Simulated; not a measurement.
# Yb4YAu10Si10: the cost of one run

Program: an electronic-structure code. Level of theory: DFT PBEsol, scalar-relativistic, plane waves, PAW. These are calculated values, not measurements.

6 further runs of the same task are left out: 4 that didn't finish, 2 set aside as unsound or not needed.

## (1) Starting point

The cell holds 25 atoms (Au10Si10YYb4): a = 8.380 Å, b = 8.380 Å, c = 8.380 Å, α = 106.35°, β = 111.06°, γ = 111.06°.

As a file:

```xyz
25
Lattice="6.3636 -2.1212 5.0228 -2.1212 -6.3636 -5.0228 2.1212 6.3636 -5.0228" Properties=species:S:1:pos:R:3 pbc="T T T"
Y     4.2124   -0.0201   -0.0135
Yb   -0.0109    0.0356   -0.0051
Yb    2.0816    2.1316   -5.0197
Yb    2.1337   -2.1221   -5.0307
Yb    4.2153   -4.2571   -0.0045
Au    2.1182    0.0063   -2.5025
Au    4.2310   -2.1103    2.5241
Au    6.3772    0.0001   -2.5024
Au   -0.0189   -2.1096   -7.5322
Au    2.1441   -4.2338   -2.4967
Au    4.2783   -2.1556   -2.5500
Au   -0.0050   -2.0890   -2.5156
Au    2.1158    0.0265   -7.5246
Au    4.2388    2.1223   -2.5193
Au    6.3229   -0.0193    2.4740
Si    2.1397   -6.3467   -1.1592
Si   -0.0025   -0.0120   -6.1687
Si    2.1153    2.1172   -1.1216
Si    2.1702   -2.1086   -1.1510
Si    6.3708    2.1331   -1.1393
Si    4.2574    0.0128   -3.8870
Si   -0.0119    0.0118   -3.8807
Si    0.0178   -4.2409   -3.8776
Si    4.2038    4.2239   -3.9011
Si    4.2600   -4.2256   -3.8644
```

The host was relaxed before at PBEsol: a = 4.251 Å, b = 4.251 Å, c = 10.017 Å, α = 90.00°, β = 90.00°, γ = 90.00° (conventional cell), 18.100 Å³/atom.

Earlier runs gave the end members, each relaxed in this structure and run in this supercell:

| all sites taken by | free energy (eV) | volume (Å³/atom) | gap on the mesh (eV) |
| --- | --- | --- | --- |
| Yb | -204682.913 | 18.100 | metal |
| Y | -155277.424 | 17.998 | metal |

## (2) 4 Yb, 1 Y: seeding the open shells

input.yaml reads:

```yaml
crystal:
  lattice:
    - [6.363587061, -2.121195687, 5.0228345601]
    - [-2.121195687, -6.363587061, -5.0228345601]
    - [2.121195687, 6.363587061, -5.0228345601]
  atoms:
    - { symbol: "Y", position: [0.5967000516, 0.2018166637, 0.3975654311] }
    - { symbol: Yb, position: [-0.0032177411, -0.0033615172, 0.0011657097], spin: 1.0 }
    - { symbol: Yb, position: [0.193911528, 0.3968417338, 0.7964454143], spin: 1.0 }
    - { symbol: Yb, position: [0.4018102861, 0.8014599146, 0.6019149481], spin: 1.0 }
    - { symbol: Yb, position: [0.7968656856, 0.6005595325, 0.1971981581], spin: 1.0 }
    - { symbol: Au, position: [0.2992857387, 0.3483822267, 0.4491281157] }
    - { symbol: Au, position: [0.6978676896, 0.147162641, 0.0481713803] }
    - { symbol: Au, position: [0.9019278115, 0.5497431032, 0.8503979929] }
    - { symbol: Au, position: [0.0967821084, 0.9478159112, 0.6485584854] }
    - { symbol: Au, position: [0.5028403852, 0.7488118182, 0.2511058037] }
    - { symbol: Au, position: [0.7066945943, 0.6587696267, 0.555599201] }
    - { symbol: Au, position: [0.097769587, 0.4471373219, 0.1514597331] }
    - { symbol: Au, position: [0.2979813303, 0.8462789085, 0.9497743423] }
    - { symbol: Au, position: [0.499443026, 0.2505046062, 0.7505001026] }
    - { symbol: Au, position: [0.8951599885, 0.0536254175, 0.3489796909] }
    - { symbol: Si, position: [0.6018137264, 0.81466967, 0.0179323275] }
    - { symbol: Si, position: [0.0002135243, 0.6150837131, 0.613267613] }
    - { symbol: Si, position: [0.1993579156, 0.0117492623, 0.4109065524] }
    - { symbol: Si, position: [0.4063397215, 0.4156992363, 0.2197847616] }
    - { symbol: Si, position: [0.8004606449, 0.2126328649, 0.8146510721] }
    - { symbol: Si, position: [0.6015189147, 0.5864322421, 0.7889552866] }
    - { symbol: Si, position: [-0.0022450605, 0.3846359953, 0.3857395411] }
    - { symbol: Si, position: [0.2024494454, 0.7867003665, 0.1877513633] }
    - { symbol: Si, position: [0.3954127695, 0.188260851, 0.9838253321] }
    - { symbol: Si, position: [0.8017034074, 0.9839326794, 0.5871384511] }
basis:
  ecutwfc: 420
kpoints:
  mp_grid: { grid: [1, 1, 1], shift: [0.0, 0.0, 0.0] }
hamiltonian:
  xc: pbesol
scf:
  occupations: { method: gaussian, width: 0.05 }
output:
  forces: true
  stress: true
  eigenvalues: true
  populations: true
  hubbard: { sites: [{ species: Yb, l: f }] }
magnetization:
  spin_polarized: true
```

The run is started by

```
$ dft run input.yaml --threads 8 --pin off --max-ram 14336MiB --backend cpu --events-out ev --progress --plain --runs-dir out
```

Q: Estimate wall time and peak memory on 8 threads of Arm Neoverse V1, shared host.

About 9.7 s, with a peak of 1 GiB.
